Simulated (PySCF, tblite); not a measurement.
# C8H12BN: geometry, infrared bands and NMR shifts

Aim: predict the infrared bands and NMR shifts of C8H12BN (`B/C=C/[C@H](C)n1cccc1`).

Computed with tblite 0.8.0 and PySCF 2.14.0, with density-fitted response routines of our own, on a single molecule in the gas phase. Atoms are numbered from 0 throughout.

## 1. The starting structure

22 atoms, charge 0, multiplicity 1; geometry from: force field or distance geometry start.

Bonds of the start (Å): B0–C1 1.58, C1–C2 1.34, C2–C3 1.52, C3–C4 1.54, C3–N5 1.48, N5–C6 1.34, C6–C7 1.38, C7–C8 1.38, C8–C9 1.37, C9–N5 1.35, B0–H10 1.17, B0–H11 1.18, C1–H12 1.07, C2–H13 1.08, C3–H14 1.11, C4–H15 1.11, C4–H16 1.11, C4–H17 1.11, C6–H18 1.08, C7–H19 1.08, C8–H20 1.08, C9–H21 1.08.

## 2. Geometry optimisation with GFN2-xTB

The job: settings as JSON, then the geometry in Å.

```
{"job": {"kind": "relax", "xc": "GFN2-xTB", "basis": "xTB"}, "charge": 0, "multiplicity": 1}
B      3.265000    -1.104700    -0.975500
C      1.854500    -0.389200    -0.958000
C      1.505200     0.394600     0.073100
C      0.143300     1.079100     0.074100
C      0.028200     2.053200     1.257800
N     -0.931200     0.070300     0.158100
C     -1.967700    -0.036600    -0.689800
C     -2.777200    -1.075700    -0.285400
C     -2.207500    -1.622300     0.848300
C     -1.075500    -0.887300     1.104900
H      4.022900    -0.952700    -0.091900
H      3.542000    -1.799000    -1.883900
H      1.176700    -0.560600    -1.770200
H      2.185700     0.562000     0.896200
H      0.037500     1.665500    -0.857100
H     -0.971200     2.543800     1.247200
H      0.156600     1.533000     2.224700
H      0.805800     2.838100     1.163700
H     -2.133500     0.602100    -1.538500
H     -3.688700    -1.406700    -0.766800
H     -2.591700    -2.444500     1.431700
H     -0.389700    -1.042800     1.926800
```

Command:

```bash
> OMP_NUM_THREADS=1 python probes_run.py task.json out
```

The driver reads the jobs from task.json and runs them one after another.

The program printed:

```text
step      E/eV     max force
  0    -744.41586    1.812
  1    -744.51363    0.540
  2    -744.53800    0.444
  3    -744.55616    0.283
  4    -744.56442    0.211
  5    -744.57213    0.216
  6    -744.57718    0.210
  7    -744.58172    0.188
  8    -744.58413    0.140
  9    -744.58509    0.056
 10    -744.58555    0.054
 11    -744.58598    0.056
 12    -744.58638    0.049
 13    -744.58664    0.030
 14    -744.58683    0.027
 15    -744.58699    0.034
 16    -744.58713    0.034
 17    -744.58724    0.026
 18    -744.58731    0.018
 19    -744.58737    0.018
 20    -744.58743    0.016
 21    -744.58749    0.016
 22    -744.58755    0.019
 23    -744.58762    0.022
 24    -744.58769    0.020
 25    -744.58775    0.016
 26    -744.58782    0.015
 27    -744.58787    0.016
 28    -744.58793    0.017
 29    -744.58798    0.020
 30    -744.58804    0.019
 31    -744.58809    0.016
 32    -744.58813    0.014
 33    -744.58817    0.010
 34    -744.58820    0.014
 35    -744.58824    0.015
 36    -744.58829    0.019
 37    -744.58836    0.022
 38    -744.58848    0.023
 39    -744.58863    0.029
 40    -744.58880    0.027
 41    -744.58894    0.024
 42    -744.58903    0.022
 43    -744.58911    0.019
 44    -744.58918    0.017
 45    -744.58925    0.018
 46    -744.58931    0.019
 47    -744.58936    0.018
 48    -744.58941    0.017
 49    -744.58947    0.016
 50    -744.58952    0.018
 51    -744.58958    0.016
 52    -744.58964    0.016
 53    -744.58970    0.018
 54    -744.58976    0.020
 55    -744.58983    0.019
 56    -744.58990    0.014
 57    -744.58995    0.013
 58    -744.58999    0.015
 59    -744.59002    0.017
 60    -744.59006    0.016
 61    -744.59010    0.015
 62    -744.59014    0.016
 63    -744.59018    0.015
 64    -744.59023    0.018
 65    -744.59030    0.021
 66    -744.59037    0.022
 67    -744.59046    0.021
 68    -744.59056    0.021
 69    -744.59069    0.025
 70    -744.59082    0.027
 71    -744.59093    0.023
 72    -744.59100    0.017
 73    -744.59106    0.021
 74    -744.59113    0.019
 75    -744.59121    0.023
 76    -744.59129    0.025
 77    -744.59136    0.022
 78    -744.59143    0.017
 79    -744.59150    0.019
 80    -744.59156    0.021
 81    -744.59162    0.021
 82    -744.59169    0.021
 83    -744.59183    0.024
 84    -744.59197    0.029
 85    -744.59214    0.023
 86    -744.59231    0.030
 87    -744.59255    0.038
 88    -744.59291    0.044
 89    -744.59339    0.064
 90    -744.59372    0.086
 91    -744.59431    0.099
 92    -744.59524    0.062
 93    -744.59622    0.052
 94    -744.59907    0.123
 95    -744.60049    0.070
 96    -744.60151    0.105
 97    -744.60230    0.058
 98    -744.60311    0.077
 99    -744.60412    0.079
100    -744.60514    0.074
101    -744.60593    0.078
102    -744.60710    0.068
103    -744.60836    0.051
104    -744.60899    0.089
105    -744.60900    0.102
106    -744.60984    0.055
107    -744.61019    0.057
108    -744.61070    0.063
109    -744.61098    0.040
110    -744.61123    0.025
111    -744.61139    0.021
112    -744.61147    0.020
113    -744.61157    0.025
114    -744.61166    0.027
115    -744.61175    0.022
116    -744.61184    0.021
117    -744.61194    0.022
118    -744.61207    0.025
119    -744.61224    0.033
120    -744.61241    0.029
121    -744.61260    0.028
122    -744.61285    0.042
123    -744.61317    0.044
124    -744.61360    0.064
125    -744.61404    0.068
126    -744.61454    0.046
127    -744.61483    0.031
128    -744.61518    0.035
129    -744.61545    0.041
130    -744.61582    0.071
131    -744.61620    0.061
132    -744.61678    0.052
133    -744.61725    0.055
134    -744.61774    0.048
135    -744.61805    0.058
136    -744.61839    0.131
137    -744.61902    0.050
138    -744.61935    0.051
139    -744.61969    0.031
140    -744.62011    0.039
141    -744.62049    0.038
142    -744.62073    0.043
143    -744.62091    0.031
144    -744.62112    0.029
145    -744.62136    0.030
146    -744.62156    0.029
147    -744.62152    0.064
148    -744.62184    0.034
149    -744.62197    0.022
150    -744.62217    0.021
151    -744.62234    0.032
152    -744.62250    0.041
153    -744.62268    0.042
154    -744.62286    0.035
155    -744.62302    0.026
156    -744.62317    0.027
157    -744.62330    0.033
158    -744.62344    0.028
159    -744.62356    0.021
160    -744.62367    0.019
161    -744.62373    0.016
162    -744.62378    0.016
163    -744.62380    0.015
164    -744.62382    0.010
165    -744.62384    0.007
```

Step by step: (not every step is listed)

```csv
step,energy from step 0 (eV),largest force (eV/Å)
0,0.0000,1.8124
1,-0.0978,0.5395
2,-0.1221,0.4443
3,-0.1403,0.2827
4,-0.1486,0.2112
5,-0.1563,0.2158
6,-0.1613,0.2096
7,-0.1659,0.1876
8,-0.1683,0.1399
23,-0.1718,0.0222
38,-0.1726,0.0234
53,-0.1738,0.0181
68,-0.1747,0.0205
83,-0.1760,0.0237
98,-0.1873,0.0770
113,-0.1957,0.0251
128,-0.1993,0.0350
143,-0.2051,0.0305
158,-0.2076,0.0277
160,-0.2078,0.0192
161,-0.2079,0.0156
162,-0.2079,0.0164
163,-0.2079,0.0145
164,-0.2080,0.0103
165,-0.2080,0.0070
```

Close pairs (by a distance rule), those that changed most:

```csv
bond,before (Å),after (Å),change (Å)
B0–C1,1.582,1.539,-0.043
C3–N5,1.476,1.440,-0.036
C7–C8,1.382,1.408,+0.027
C4–H15,1.113,1.088,-0.026
C4–H17,1.109,1.087,-0.022
C4–H16,1.105,1.087,-0.018
C2–C3,1.524,1.506,-0.018
N5–C6,1.343,1.359,+0.016
```

The next job starts from the end point, and lists it.

## 3. Vibrational analysis with GFN2-xTB

The job: settings as JSON, then the geometry in Å.

```
{"job": {"kind": "ir", "xc": "GFN2-xTB", "basis": "xTB"}, "charge": 0, "multiplicity": 1}
B      3.193153    -1.133177    -0.859063
C      1.752855    -0.645625    -0.623038
C      1.463260     0.583142    -0.181587
C      0.092290     1.144305     0.089947
C      0.089953     1.935285     1.406001
N     -0.937756     0.137809     0.098562
C     -1.990163     0.073269    -0.758946
C     -2.755436    -1.012817    -0.435437
C     -2.138735    -1.635884     0.666666
C     -1.024558    -0.903290     0.970098
H      4.088280    -0.407309    -0.655092
H      3.396231    -2.222806    -1.230485
H      0.916878    -1.313111    -0.804247
H      2.263029     1.288625     0.006006
H     -0.148002     1.841180    -0.727100
H     -0.906930     2.321322     1.606214
H      0.386917     1.295566     2.233158
H      0.783963     2.769475     1.344102
H     -2.118780     0.804062    -1.534158
H     -3.653007    -1.328745    -0.929668
H     -2.477359    -2.517596     1.174356
H     -0.286493    -1.054294     1.733250
```

The program printed:

```text
mode    cm-1     km/mol
  1      42.8      0.26
  2      64.4      0.06
  3      88.2      0.20
  4     136.4      0.01
  5     170.8      0.08
  6     183.6      0.13
  7     200.8      0.04
  8     253.9      0.38
  9     319.6      0.51
 10     339.0      0.31
 11     465.3      0.61
 12     554.2      1.41
 13     584.0      0.02
 14     607.7      2.73
 15     662.4      3.84
 16     757.8      2.42
 17     765.1     16.19
 18     777.1     18.03
 19     812.9     21.20
 20     817.9      2.07
 21     833.1    137.32
 22     838.9      0.02
 23     841.3      0.71
 24     927.4      2.15
 25     968.6     24.28
 26    1006.4      4.94
 27    1032.4     15.44
 28    1047.3      6.44
 29    1071.8      4.95
 30    1089.0      1.61
 31    1098.4      2.32
 32    1104.7      4.79
 33    1123.1      2.09
 34    1197.2      7.23
 35    1206.5     60.13
 36    1243.5     39.71
 37    1253.2     16.68
 38    1284.2      5.09
 39    1313.1      7.56
 40    1333.0     36.63
 41    1402.4      5.41
 42    1421.1      0.09
 43    1428.8      0.06
 44    1481.7    110.72
 45    1488.3     10.27
 46    1494.1      5.21
 47    1553.7      0.99
 48    1643.2    160.74
 49    2634.9    142.51
 50    2671.3    142.55
 51    2877.9     24.28
 52    3035.5     16.10
 53    3040.3     23.37
 54    3044.4     10.84
 55    3049.2     16.33
 56    3053.3     84.99
 57    3147.1     16.15
 58    3154.5     12.65
 59    3163.0     68.33
 60    3172.7     30.69
```

The strongest bands and the atoms that carry them (share of the mass-weighted mode):

```
cm⁻¹  km/mol                                  atoms
 833   137.3            H11 27 %, H10 26 %, B0 24 %
1206    60.1  H11 25 %, H10 18 %, B0 17 %, H12 11 %
1482   110.7              N5 22 %, C6 21 %, C9 19 %
1643   160.7                       C2 49 %, C1 46 %
2635   142.5                     H10 69 %, H11 26 %
2671   142.6            H11 66 %, H10 23 %, B0 11 %
3053    85.0                     H13 69 %, H17 11 %
3163    68.3           H19 42 %, H21 31 %, H20 11 %
```

## 4. Shielding tensors: PBE0/pcSseg-1

The job, as its differences from that of step 3:

```diff
@@ -1,2 +1,2 @@
-{"job": {"kind": "ir", "xc": "GFN2-xTB", "basis": "xTB"}, "charge": 0, "multiplicity": 1}
+{"job": {"kind": "nmr", "xc": "PBE0", "basis": "pcSseg-1"}, "charge": 0, "multiplicity": 1}
 B      3.193153    -1.133177    -0.859063
```

Level: GIAO PBE0/pcSseg-1 NMR shielding, non-relativistic, gas phase.

The program printed:

```text
coarse grid: 18280 points
cycle   1  E = -390.9564562734  dE =  1.592e+00  |g| = 5.397e-01  |ddm| = 4.231e+00
cycle   2  E = -390.8830550294  dE =  7.340e-02  |g| = 7.752e-01  |ddm| = 1.275e+00
cycle   3  E = -391.0311764555  dE = -1.481e-01  |g| = 1.562e-01  |ddm| = 8.308e-01
cycle   4  E = -391.0371654953  dE = -5.989e-03  |g| = 3.944e-02  |ddm| = 1.756e-01
cycle   5  E = -391.0375458196  dE = -3.803e-04  |g| = 8.968e-03  |ddm| = 4.637e-02
cycle   6  E = -391.0375635160  dE = -1.770e-05  |g| = 3.179e-03  |ddm| = 9.960e-03
cycle   7  E = -391.0375656144  dE = -2.098e-06  |g| = 8.716e-04  |ddm| = 3.121e-03
final grid: 176328 points
cycle   8  E = -391.0950071487  dE = -6.018e-05  |g| = 8.978e-03  |ddm| = 4.945e-02
cycle   9  E = -391.0950021635  dE =  4.985e-06  |g| = 1.011e-02  |ddm| = 1.819e-02
cycle  10  E = -391.0950282857  dE = -2.612e-05  |g| = 2.000e-03  |ddm| = 1.032e-02
cycle  11  E = -391.0950292747  dE = -9.890e-07  |g| = 4.251e-04  |ddm| = 2.099e-03
cycle  12  E = -391.0950293159  dE = -4.123e-08  |g| = 9.895e-05  |ddm| = 4.087e-04
cycle  13  E = -391.0950293180  dE = -2.125e-09  |g| = 4.513e-05  |ddm| = 1.251e-04
cycle  14  E = -391.0950293185  dE = -4.899e-10  |g| = 1.182e-05  |ddm| = 5.038e-05
converged SCF energy = -391.0950293185

GIAO shielding tensors (ppm)
atom      isotropic    diamagn.    paramagn.     s11        s22        s33       span
  0 B       27.865     190.829    -162.965    -25.587    -18.192    127.373    152.960
  1 C       42.928     255.514    -212.586    -73.345     14.328    187.802    261.146
  2 C        5.431     259.026    -253.594   -105.623     -2.293    124.210    229.833
  3 C      125.138     242.958    -117.821    111.285    115.353    148.775     37.490
  4 C      161.987     248.043     -86.057    141.951    160.009    184.000     42.048
  5 N       76.690     331.604    -254.915     -8.681     68.047    170.703    179.384
  6 C       63.754     251.386    -187.632     -8.293     75.005    124.551    132.845
  7 C       73.610     258.185    -184.574     -6.397     62.509    164.719    171.116
  8 C       70.596     256.840    -186.244    -10.394     58.706    163.476    173.870
  9 C       66.388     253.916    -187.527     -9.778     63.768    145.175    154.953
 10 H       24.769      29.072      -4.303     17.997     27.784     28.526     10.529
 11 H       24.738      29.132      -4.395     19.419     27.107     27.686      8.267
 12 H       24.738      34.221      -9.483     18.576     23.344     32.295     13.719
 13 H       24.465      33.773      -9.308     21.263     23.953     28.177      6.914
 14 H       26.900      31.970      -5.071     22.178     27.587     30.934      8.755
 15 H       30.113      29.563       0.551     25.830     28.899     35.611      9.781
 16 H       30.004      30.962      -0.958     25.680     29.633     34.698      9.018
 17 H       30.142      29.692       0.450     26.131     27.050     37.245     11.114
 18 H       25.069      31.949      -6.880     21.869     25.774     27.564      5.696
 19 H       25.298      31.687      -6.390     22.897     25.385     27.611      4.713
 20 H       25.120      32.191      -7.071     22.711     25.413     27.235      4.524
 21 H       25.208      33.762      -8.554     21.815     24.838     28.971      7.156
```

It took 57 s on 1 thread of Arm Neoverse V2, shared host; peak memory 1.1 GiB.

Shifts follow as δ = σ(reference) − σ, with reference shieldings (ppm) from runs at the same level and on the same kind of geometry: 1H TMS 31.72, 13C TMS 186.9, 15N NH3 267.7, 11B BF3·OEt2 100.1. The references are single molecules in the gas phase, so shifts against H2O, NH3, PH3, H3PO4 or CFCl3 are not on the usual liquid scales and can be off by tens of ppm. Atoms listed in one row are averaged.

```
        atoms                                         environment  σ (ppm)  δ (ppm)  δ scaled to CDCl3
           C2                                           alkene CH      5.4    181.5              175.2
           C1                                           alkene CH     42.9    144.0              138.6
       C6, C9                 aromatic CH next to a ring nitrogen     65.1    121.9              117.0
       C7, C8                                         aromatic CH     72.1    114.8              110.2
           C3                          allylic sp3 CH bonded to N    125.1     61.8               58.4
           C4                                       methyl carbon    162.0     24.9               22.4
          H13                            hydrogen on an alkene CH    24.46     7.25               6.94
          H12                            hydrogen on an alkene CH    24.74     6.98               6.68
     H10, H11                     hydrogen on a boron bonded to C    24.75     6.96                  –
     H18, H21  hydrogen on an aromatic CH next to a ring nitrogen    25.14     6.58               6.31
     H19, H20                          hydrogen on an aromatic CH    25.21     6.51               6.24
          H14           hydrogen on an allylic sp3 CH bonded to N    26.90     4.82               4.65
H15, H16, H17                         hydrogen on a methyl carbon    30.09     1.63               1.64
           B0                              boron bonded to C, 2 H     27.9     72.2                  –
           N5                          pyrrole-type ring nitrogen     76.7    191.0                  –
```

The scaled column applies a straight-line fit of computed shieldings to shifts measured in CDCl3 (root-mean-square error 0.16 ppm for H, 1.9 ppm for C).

The run also stored atomic charges by several schemes (e):

```
 atoms  Mulliken    IAO  Hirshfeld  ESP fit
    B0      0.20   0.01       0.13     0.37
    C1     -0.28  -0.28      -0.12    -0.30
    C2     -0.13  -0.07       0.00    -0.22
    C3     -0.01  -0.01       0.04     0.24
    C4     -0.21  -0.42      -0.12    -0.52
    N5     -0.58  -0.07       0.00     0.21
C6, C9      0.14  -0.13      -0.04    -0.32
C7, C8     -0.16  -0.22      -0.10    -0.22
```

Mayer bond orders: B0–C1 1.06, C1–C2 1.81, C2–C3 0.98, C3–C4 1.04, C3–N5 0.90, N5–C6 1.14, C6–C7 1.51, C7–C8 1.35, C8–C9 1.52, C9–N5 1.14.

Ring of atoms N5, C6, C7, C8, C9: NICS(0) -13.4, NICS(1) -10.5, NICS(1)zz -29.6 ppm (means of both faces).

## 5. Outcome

```
                                                               quantity                                         value
                              strongest single infrared mode (GFN2-xTB)                         1643 cm⁻¹, 161 km/mol
                                           zero-point energy (GFN2-xTB)                                112.0 kcal/mol
13C shifts against TMS (PBE0/pcSseg-1, means over atoms taken as alike)    181.5, 144.0, 121.9, 114.8, 61.8, 24.9 ppm
 1H shifts against TMS (PBE0/pcSseg-1, means over atoms taken as alike)  7.25, 6.98, 6.96, 6.58, 6.51, 4.82, 1.63 ppm
                            11B shifts against BF3·OEt2 (PBE0/pcSseg-1)                                      72.2 ppm
                                 15N shifts against NH3 (PBE0/pcSseg-1)                                     191.0 ppm
```

Over 165 steps the energy fell by 0.208 eV; of the close pairs, B0–C1 changed most, 1.582 to 1.539 Å. All 60 modes are real, so the xTB geometry is a minimum. The strongest single mode, at 1643 cm⁻¹, moves mainly C2 and C1. GFN2-xTB is a fitted tight-binding method: band positions and strengths are rough. Its intensities can rank the bands wrongly. At PBE0/pcSseg-1: The largest span, 261 ppm, is at C1, where the paramagnetic term is -213 ppm. NICS(1)zz of -30 ppm above the planar ring from N5 marks a diatropic (aromatic) ring current.
